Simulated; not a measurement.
# RaSi2 (AlB2 type): a single-point run

Aim: a sound single-point run of RaSi2 (AlB2 type). The structure is shown as the input types it.

Method: DFT PBEsol, scalar-relativistic, plane waves, PAW, computed with an electronic-structure code.

## Step 1: Running it

input.yaml

```yaml
crystal:
  lattice:
    - [4.109695718101, 2.88673510879e-11, 0.0]
    - [-2.054847859075, 3.559100893685, 0.0]
    - [0.0, 0.0, 5.2683436168]
  atoms:
    - { symbol: RAx, position: [0.0, 0.0, 0.0] }
    - { symbol: Si, position: [0.3333333333333, 0.6666666666667, 0.5] }
    - { symbol: Si, position: [0.6666666666667, 0.3333333333333, 0.5] }
basis:
  ecutwfc: 600
  ecutrho_ratio: 5
kpoints:
  mp_grid: { grid: [8, 8, 6] }
hamiltonian:
  xc: pbesol
scf:
  occupations: { method: gaussian, width: 0.05 }
  max_iter: 80
output:
  forces: true
  stress: true
```

On the command line:

```bash
dft run input.yaml --threads 4 --pin off --max-ram 4096MiB --backend cpu --events-out ev --progress --plain --runs-dir out
```

Q: Will this input give a usable result? If not, why, and what should change?

Nothing was computed: the input was turned down at the start. The line that matters: «line 7 column 17: `RAx` is not an element symbol (H … Og, case-exact)»

The element symbol can't be resolved, so no basis or potential can be found for that atom.

Remedy: write the element's symbol correctly.

Timing: the run behind this (3 atoms in its input) lasted 0.02 s of wall time on 4 threads of Arm Neoverse V2. The host was shared, so the time is rough. The program was a development build.
